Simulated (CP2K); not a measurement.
# B3LYP/6-31G(d) (spherical functions) run of TiHCl3O (SMILES Cl[Ti](Cl)(Cl)O)

Aim: the energy change on altering one bond length of TiHCl3O at B3LYP/6-31G* (spherical functions), from 2 runs. 

The calculation is run with CP2K 2026.2.

7 further runs of the same task are left out: 4 that didn't finish, 3 set aside as unsound or not needed.

## Step 1: The structure to begin with

TiHCl3O: 6 atoms, total charge 0, spin state singlet. As SMILES, `Cl[Ti](Cl)(Cl)O`. The coordinates come from a PBE0-D4/def2-TZVP relaxation.

Bond lengths: Cl1–Ti2 2.179 Å, Ti2–Cl3 2.179 Å, Ti2–Cl4 2.180 Å, Ti2–O5 1.745 Å, O5–H6 0.958 Å. Angles: Cl1–Ti2–Cl3 108.5°, Cl1–Ti2–Cl4 110.3°, Cl1–Ti2–O5 109.1°, Cl3–Ti2–Cl4 110.3°, Cl3–Ti2–O5 109.1°, Cl4–Ti2–O5 109.5°, Ti2–O5–H6 146.9°.

## Step 2: A single-point energy at B3LYP/6-31G(d) (spherical functions)

run.inp

```
&GLOBAL
    PROJECT run
    RUN_TYPE ENERGY
    PRINT_LEVEL MEDIUM
&END

&FORCE_EVAL
    METHOD Quickstep
    &DFT
        BASIS_SET_FILE_NAME ./6_31gs.basis
        POTENTIAL_FILE_NAME POTENTIAL
        &QS
            METHOD GAPW
            EPS_DEFAULT 1.0E-10
        &END
        &MGRID
            CUTOFF 280
            REL_CUTOFF 50
            NGRIDS 4
        &END
        ! no periodic images
        &POISSON
            PERIODIC NONE
            POISSON_SOLVER MULTIPOLE
        &END
        &SCF
            SCF_GUESS ATOMIC
            EPS_SCF 1.0E-06
            MAX_SCF 40
            &OT
                MINIMIZER DIIS
                PRECONDITIONER FULL_ALL
            &END
            &OUTER_SCF
                EPS_SCF 1.0E-06
                MAX_SCF 8
            &END
        &END
        ! exchange and correlation
        &XC
            &XC_FUNCTIONAL
                &HYB_GGA_XC_B3LYP
                &END
            &END
            &HF
                FRACTION 0.2
                &SCREENING
                    EPS_SCHWARZ 1.0E-10
                &END
                &MEMORY
                    MAX_MEMORY 1050
                &END
            &END
        &END
        ! extra output
        &PRINT
            &MOMENTS
                PERIODIC F
                REFERENCE COM
                MAX_MOMENT 1
            &END
            &MO_CUBES
                NLUMO 5
                NHOMO -1
                WRITE_CUBE F
            &END
            &LOWDIN ON
            &END
            &HIRSHFELD OFF
            &END
            &MO_MOLDEN ON
                NDIGITS 8
                NLUMO 5
            &END
        &END
    &END
    &SUBSYS
        ! vacuum box
        &CELL
            ABC 10.4 10.5 10.4
            PERIODIC NONE
        &END
        &COORD
            Cl     3.506715     4.027835     6.924375
            Ti     5.055385     4.511695     5.469895
            Cl     6.893285     3.496205     6.051645
            Cl     4.442565     3.880445     3.475625
            O      5.327855     6.235005     5.476135
            H      5.590005     7.003795     5.983765
        &END
        &KIND Cl
            BASIS_SET 6-31Gs
            POTENTIAL ALL
            LEBEDEV_GRID 194
            RADIAL_GRID 100
        &END
        &KIND Ti
            BASIS_SET 6-31Gs
            POTENTIAL ALL
            LEBEDEV_GRID 194
            RADIAL_GRID 100
        &END
        &KIND O
            BASIS_SET 6-31Gs
            POTENTIAL ALL
            LEBEDEV_GRID 194
            RADIAL_GRID 100
        &END
        &KIND H
            BASIS_SET 6-31Gs
            POTENTIAL ALL
            LEBEDEV_GRID 194
            RADIAL_GRID 100
        &END
    &END
&END
```

Started as:

```bash
$ OMP_NUM_THREADS=1 cp2k.psmp run.inp > run.out
```

Output:

```text
CP2K| version string:                                       CP2K version 2026.2
[...]
 GLOBAL| Method name                                                        CP2K
[...]
 GLOBAL| Run type                                                         ENERGY
[...]
 DFT| Spin restricted Kohn-Sham (RKS) calculation                            RKS
 DFT| Multiplicity                                                             1
[...]
 DFT| Charge                                                                   0
[...]
 FUNCTIONAL| HYB_GGA_XC_B3LYP:
[...]
 QS| Method:                                                                GAPW
[...]
 QS| Density cutoff [a.u.]:                                                140.0
[...]
 QS| Relative density cutoff [a.u.]:                                        25.0
[...]
                             - Atoms:                                          6
[...]
                             - Spherical basis functions:                    104
[...]
 Number of electrons:                                                         82
[...]
     1 OT DIIS     0.15E+00   25.4     0.36689755     -2239.2216415736 -2.24E+03
[...]
    13 OT DIIS     0.15E+00    6.5     0.00000050     -2306.0773074249 -2.13E-09
  *** SCF run converged in    13 steps ***
[...]
  Overlap energy of the core charge distribution:               0.00000005735351
  Self energy of the core charge distribution:              -1030.14755553096325
  Core Hamiltonian energy:                                  -1312.01397170475775
  Hartree energy:                                             263.54100339533056
  Exchange-correlation energy:                                -19.02635605781510
  Hartree-Fock Exchange energy:                               -26.43979704968322
[...]
                     Mulliken Population Analysis
 #  Atom  Element  Kind  Atomic population                           Net charge
       1     Cl       1         17.193270                             -0.193270
       2     Ti       2         21.182043                              0.817957
       3     Cl       1         17.193465                             -0.193465
       4     Cl       1         17.190806                             -0.190806
       5     O        3          8.704115                             -0.704115
       6     H        4          0.536300                              0.463700
 # Total charge                             82.000000                 -0.000000
[...]
  Dipole moment [Debye]
    X=  0.7082840E+00 Y=  0.2850184E+01 Z=  0.9255080E+00  Total=      3.0792500
[...]
 HOMO - LUMO gap [eV] :    5.390276
 ENERGY| Total FORCE_EVAL ( QS ) energy [hartree]          -2306.077307424947776
[...]
```

Wall time 7.5 min (1 thread of Intel Xeon at 2.70GHz, shared host); peak memory 0.74 GiB.

## Step 3: The distorted shape, same level

molecule.xyz

```xyz
6

Cl    -2.868195    -1.218421     2.524392
Ti    -0.080580    -0.347470    -0.093680
Cl     1.757320    -1.362960     0.488070
Cl    -0.693400    -0.978720    -2.087950
O      0.191890     1.375840    -0.087440
H      0.454040     2.144630     0.420190
```

calc.inp

```
&GLOBAL
  PROJECT_NAME calc
  RUN_TYPE ENERGY
  PRINT_LEVEL MEDIUM
&END GLOBAL
&FORCE_EVAL
  METHOD QUICKSTEP
  &DFT
    BASIS_SET_FILE_NAME ./6_31gs.basis
    POTENTIAL_FILE_NAME POTENTIAL
    &QS
      METHOD GAPW
      EPS_DEFAULT 1.0E-10
    &END QS
    &MGRID
      CUTOFF 280
      REL_CUTOFF 50
      NGRIDS 4
    &END MGRID
    &POISSON
      PERIODIC NONE
      POISSON_SOLVER MULTIPOLE
    &END POISSON
    &SCF
      SCF_GUESS ATOMIC
      EPS_SCF 1.0E-06
      MAX_SCF 150
      ADDED_MOS 5
      &DIAGONALIZATION
        ALGORITHM STANDARD
      &END DIAGONALIZATION
      &MIXING
        METHOD DIRECT_P_MIXING
        ALPHA 0.4
      &END MIXING
    &END SCF
    &XC
      &XC_FUNCTIONAL
        &HYB_GGA_XC_B3LYP
        &END HYB_GGA_XC_B3LYP
      &END XC_FUNCTIONAL
      &HF
        FRACTION 0.2
        &SCREENING
          EPS_SCHWARZ 1.0E-10
        &END SCREENING
        &MEMORY
          MAX_MEMORY 1050
        &END MEMORY
      &END HF
    &END XC
    &PRINT
      &MOMENTS
        PERIODIC F
        REFERENCE COM
        MAX_MOMENT 1
      &END MOMENTS
      &MO ON
        ENERGIES T
        OCCUPATION_NUMBERS T
        NDIGITS 6
        &EACH
          QS_SCF 0
        &END EACH
        ADD_LAST NUMERIC
      &END MO
      &LOWDIN ON
      &END LOWDIN
      &HIRSHFELD OFF
      &END HIRSHFELD
    &END PRINT
  &END DFT
  &SUBSYS
    &CELL
      ABC 11.6 10.5 11.6
      PERIODIC NONE
    &END CELL
    &TOPOLOGY
      COORD_FILE_NAME molecule.xyz
      COORD_FILE_FORMAT XYZ
      &CENTER_COORDINATES
      &END CENTER_COORDINATES
    &END TOPOLOGY
    &KIND Cl
      BASIS_SET 6-31Gs
      POTENTIAL ALL
      LEBEDEV_GRID 194
      RADIAL_GRID 100
    &END KIND
    &KIND Ti
      BASIS_SET 6-31Gs
      POTENTIAL ALL
      LEBEDEV_GRID 194
      RADIAL_GRID 100
    &END KIND
    &KIND O
      BASIS_SET 6-31Gs
      POTENTIAL ALL
      LEBEDEV_GRID 194
      RADIAL_GRID 100
    &END KIND
    &KIND H
      BASIS_SET 6-31Gs
      POTENTIAL ALL
      LEBEDEV_GRID 194
      RADIAL_GRID 100
    &END KIND
  &END SUBSYS
&END FORCE_EVAL
```

Started as:

```bash
$ OMP_NUM_THREADS=1 cp2k.psmp -i calc.inp -o calc.out
```

Output:

```text
CP2K| version string:                                       CP2K version 2026.2
[...]
 GLOBAL| Method name                                                        CP2K
[...]
 GLOBAL| Run type                                                         ENERGY
[...]
 DFT| Spin restricted Kohn-Sham (RKS) calculation                            RKS
 DFT| Multiplicity                                                             1
[...]
 DFT| Charge                                                                   0
[...]
 FUNCTIONAL| HYB_GGA_XC_B3LYP:
[...]
 QS| Method:                                                                GAPW
[...]
 QS| Density cutoff [a.u.]:                                                140.0
[...]
 QS| Relative density cutoff [a.u.]:                                        25.0
[...]
                             - Atoms:                                          6
[...]
                             - Spherical basis functions:                    104
[...]
 Number of electrons:                                                         82
[...]
     1 P_Mix/Diag. 0.40E+00   18.7     0.84685911     -2306.0293025157 -2.31E+03
[...]
    51 DIIS/Diag.  0.29E-06    4.2     0.00000019     -2305.9432774129 -1.36E-12
  *** SCF run converged in    51 steps ***
[...]
  Overlap energy of the core charge distribution:               0.00000005733754
  Self energy of the core charge distribution:              -1030.14755553096325
  Core Hamiltonian energy:                                  -1312.16013569866527
  Hartree energy:                                             263.69270536669541
  Exchange-correlation energy:                                -18.92996778278708
  Hartree-Fock Exchange energy:                               -26.40737861381317
[...]
                     Mulliken Population Analysis
 #  Atom  Element  Kind  Atomic population                           Net charge
       1     Cl       1         17.487497                             -0.487497
       2     Ti       2         21.011486                              0.988514
       3     Cl       1         17.147892                             -0.147892
       4     Cl       1         17.142917                             -0.142917
       5     O        3          8.691867                             -0.691867
       6     H        4          0.518342                              0.481658
 # Total charge                             82.000000                  0.000000
[...]
  Dipole moment [Debye]
    X=  0.5585234E+01 Y=  0.4115597E+01 Z= -0.3665496E+01  Total=      7.8465817
 ENERGY| Total FORCE_EVAL ( QS ) energy [hartree]          -2305.943277412896805
[...]
```

It took 4.1 min on 1 thread of Intel Xeon at 2.70GHz, shared host; peak memory 0.84 GiB.

## Step 4: Outcome

Level: B3LYP/6-31G* (spherical functions).

```
                                                           quantity           value
                                          first shape: total energy  -2306.07731 Eh
                                         first shape: dipole moment          3.08 D
                                           first shape: HOMO energy        -8.95 eV
                                           first shape: LUMO energy        -3.56 eV
                                         first shape: HOMO–LUMO gap         5.39 eV
                                      distorted shape: total energy  -2305.94328 Eh
                                     distorted shape: dipole moment          7.85 D
                                       distorted shape: HOMO energy        -6.65 eV
                                       distorted shape: LUMO energy        -5.38 eV
                                     distorted shape: HOMO–LUMO gap         1.26 eV
energy change with the Cl1–Ti2 bond stretched from 2.179 to 3.922 Å        3.647 eV
```

**Reading.** One bond (distorted shape) is far stretched, which a spin-restricted single reference describes badly; a broken-symmetry solution may lie lower. With the Cl1–Ti2 bond stretched from 2.179 to 3.922 Å the energy rises by 3.65 eV (352 kJ/mol). The first shape isn't relaxed at this level, so the change isn't measured from a minimum. A restricted reference can't describe the breaking bond well at this length.
